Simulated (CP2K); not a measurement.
**PM6 run of InNH3 (SMILES [NH2][InH])**

What is the vertical ionisation energy of InNH3 at PM6? 

The calculation is run with CP2K 2026.2.

5 further runs of the same task are left out: 1 that didn't finish, 4 set aside as unsound or not needed. Runs told in other sessions of the task aren't counted.

## (1) The system as given

InNH3: 5 atoms, total charge 0, spin state doublet. As SMILES, `[NH2][InH]`. The coordinates come from a PBE0-D4/def2-TZVP relaxation. This is one conformer, not always the lowest.

Bond lengths: N1–In2 2.036 Å, N1–H3 1.011 Å, N1–H4 1.009 Å, In2–H5 1.761 Å. Angles: N1–In2–H5 116.4°, In2–N1–H3 120.0°, In2–N1–H4 120.8°, H3–N1–H4 109.8°.

## (2) The energy at PM6

run.inp reads:

```
&global
 project run
 run_type ENERGY
 print_level MEDIUM
&end global

&force_eval
 method QS
 &dft
  multiplicity 2
  spin_polarized T
  &qs
   method PM6
   eps_default 1.0E-10
   &se
    &coulomb
     cutoff [angstrom] 50
     rc_range [angstrom] 0
    &end coulomb
    &exchange
     cutoff [angstrom] 50
     rc_range [angstrom] 0
    &end exchange
   &end se
  &end qs
  &poisson
   periodic NONE
   poisson_solver ANALYTIC
  &end poisson
  &scf
   scf_guess ATOMIC
   eps_scf 1.0E-07
   max_scf 40
   &ot
    minimizer DIIS
    preconditioner FULL_SINGLE_INVERSE
   &end ot
   &outer_scf
    eps_scf 1.0E-07
    max_scf 5
   &end outer_scf
  &end scf
  # extra output
  &print
   &moments
    periodic F
    reference COM
    max_moment 1
   &end moments
   &mo_cubes
    nlumo 1
    nhomo -1
    write_cube F
   &end mo_cubes
   &hirshfeld OFF
   &end hirshfeld
  &end print
 &end dft
 # structure
 &subsys
  &cell
   abc 11.7 13.8 11.5
   periodic NONE
  &end cell
  &coord
   N     -0.299400    -0.736500     0.264700
   In     0.846600     0.946400     0.296000
   H     -0.846800    -0.960800    -0.554700
   H      0.017600    -1.585600     0.707600
   H      0.331900     2.262600    -0.755100
  &end coord
  &topology
   &center_coordinates
   &end center_coordinates
  &end topology
 &end subsys
&end force_eval
```

Started as:

```sh
$ OMP_NUM_THREADS=1 cp2k.psmp -i run.inp > run.out 2>&1
```

Output:

```text
CP2K| version string:                                       CP2K version 2026.2
[...]
 GLOBAL| Method name                                                        CP2K
[...]
 GLOBAL| Run type                                                         ENERGY
[...]
                             - Atoms:                                          5
[...]
                             - Spherical basis functions:                     11
[...]
 Number of electrons:                                                          6
[...]
     1 OT DIIS     0.80E-01    0.0     0.24287680        -7.7451895179 -7.75E+00
[...]
    38 OT DIIS     0.80E-01    0.0     0.00000008       -10.0405061966 -9.77E-13
  *** SCF run converged in    38 steps ***
  Core-core repulsion energy [eV]:                            291.38809507199710
  Core Hamiltonian energy [eV]:                              -440.85148500041049
  Two-electron integral energy [eV]:                         -247.50535660120624
  Electronic energy [eV]:                                    -564.60416330101361
  Total energy [eV]:                                         -273.21606822901651
  Atomic reference energy [eV]:                               275.49210387764418
  Heat of formation [kcal/mol]:                                52.48663310079152
[...]
 SE_DIPOLE| Moment [Debye]         -1.31664492      -0.59924555       0.85044556
 SE_DIPOLE| Derivative [a.u.]       0.00000000       0.00000000       0.00000000
 *** WARNING in qs_scf_post_se.F:140 :: Printing of MO cube files not ***
 *** implemented for Semi-Empirical method.                           ***
 ENERGY| Total FORCE_EVAL ( QS ) energy [hartree]            -10.040506196570668
[...]
```

It took 1.8 s on 1 thread of Arm Neoverse N1, shared host; peak memory 0.14 GiB.

## (3) The singlet cation, same level

gas.inp reads:

```
&GLOBAL
   PROJECT gas
   RUN_TYPE ENERGY
   PRINT_LEVEL MEDIUM
&END GLOBAL

&FORCE_EVAL
   METHOD QS
   &DFT
      CHARGE 1
      ! Quickstep
      &QS
         METHOD PM6
         EPS_DEFAULT 1.0E-10
         &SE
            &COULOMB
               CUTOFF [angstrom] 50
               RC_RANGE [angstrom] 0
            &END COULOMB
            &EXCHANGE
               CUTOFF [angstrom] 50
               RC_RANGE [angstrom] 0
            &END EXCHANGE
         &END SE
      &END QS
      &POISSON
         PERIODIC NONE
         POISSON_SOLVER ANALYTIC
      &END POISSON
      &SCF
         SCF_GUESS ATOMIC
         EPS_SCF 1.0E-07
         MAX_SCF 40
         &OT
            MINIMIZER DIIS
            PRECONDITIONER FULL_SINGLE_INVERSE
         &END OT
         &OUTER_SCF
            EPS_SCF 1.0E-07
            MAX_SCF 5
         &END OUTER_SCF
      &END SCF
      &PRINT
         &MOMENTS
            PERIODIC F
            REFERENCE COM
            MAX_MOMENT 1
         &END MOMENTS
         &MO_CUBES
            NLUMO 1
            NHOMO -1
            WRITE_CUBE F
         &END MO_CUBES
         &HIRSHFELD OFF
         &END HIRSHFELD
      &END PRINT
   &END DFT
   ! atoms, cell and kinds
   &SUBSYS
      ! vacuum box
      &CELL
         ABC 11.7 13.8 11.5
         PERIODIC NONE
      &END CELL
      &COORD
         N     -0.299400    -0.736500     0.264700
         In     0.846600     0.946400     0.296000
         H     -0.846800    -0.960800    -0.554700
         H      0.017600    -1.585600     0.707600
         H      0.331900     2.262600    -0.755100
      &END COORD
      &TOPOLOGY
         &CENTER_COORDINATES
         &END CENTER_COORDINATES
      &END TOPOLOGY
   &END SUBSYS
&END FORCE_EVAL
```

Started as:

```sh
$ OMP_NUM_THREADS=1 cp2k.psmp gas.inp > gas.out
```

Output:

```text
CP2K| version string:                                       CP2K version 2026.2
[...]
 GLOBAL| Method name                                                        CP2K
[...]
 GLOBAL| Run type                                                         ENERGY
[...]
                             - Atoms:                                          5
[...]
                             - Spherical basis functions:                     11
[...]
 Number of electrons:                                                         10
[...]
     1 OT DIIS     0.80E-01    0.0     0.53212325        -7.4147149344 -7.41E+00
[...]
    25 OT DIIS     0.80E-01    0.0     0.00000008        -9.7146173806 -1.13E-12
  *** SCF run converged in    25 steps ***
  Core-core repulsion energy [eV]:                            291.38809507199710
  Core Hamiltonian energy [eV]:                              -414.59886244156729
  Two-electron integral energy [eV]:                         -282.27483038613275
  Electronic energy [eV]:                                    -555.73627763463367
  Total energy [eV]:                                         -264.34818256263662
  Atomic reference energy [eV]:                               275.49210387764418
  Heat of formation [kcal/mol]:                               256.98495088052084
[...]
 SE_DIPOLE| Moment [Debye]         -1.14077380       0.05436575       0.52508435
 SE_DIPOLE| Derivative [a.u.]       0.00000000       0.00000000       0.00000000
 *** WARNING in qs_scf_post_se.F:140 :: Printing of MO cube files not ***
 *** implemented for Semi-Empirical method.                           ***
 ENERGY| Total FORCE_EVAL ( QS ) energy [hartree]             -9.714617380583704
[...]
```

Run time: 1.1 s. Hardware: 1 thread of Arm Neoverse N1, shared host; peak memory 0.14 GiB.

## (4) Outcome

Level: PM6.

| quantity | value |
| --- | --- |
| doublet InNH3: total energy | -10.04051 Eh |
| doublet InNH3: dipole moment | 1.68 D |
| doublet InNH3: heat of formation | 52.5 kcal/mol |
| singlet cation: total energy | -9.71462 Eh |
| singlet cation: heat of formation | 257.0 kcal/mol |
| vertical ionisation energy (to the singlet cation) | 8.868 eV |

**Reading.** The vertical ionisation energy comes to 8.87 eV (204 kcal/mol). Only the singlet of the ionised species was computed; a triplet could lie lower.
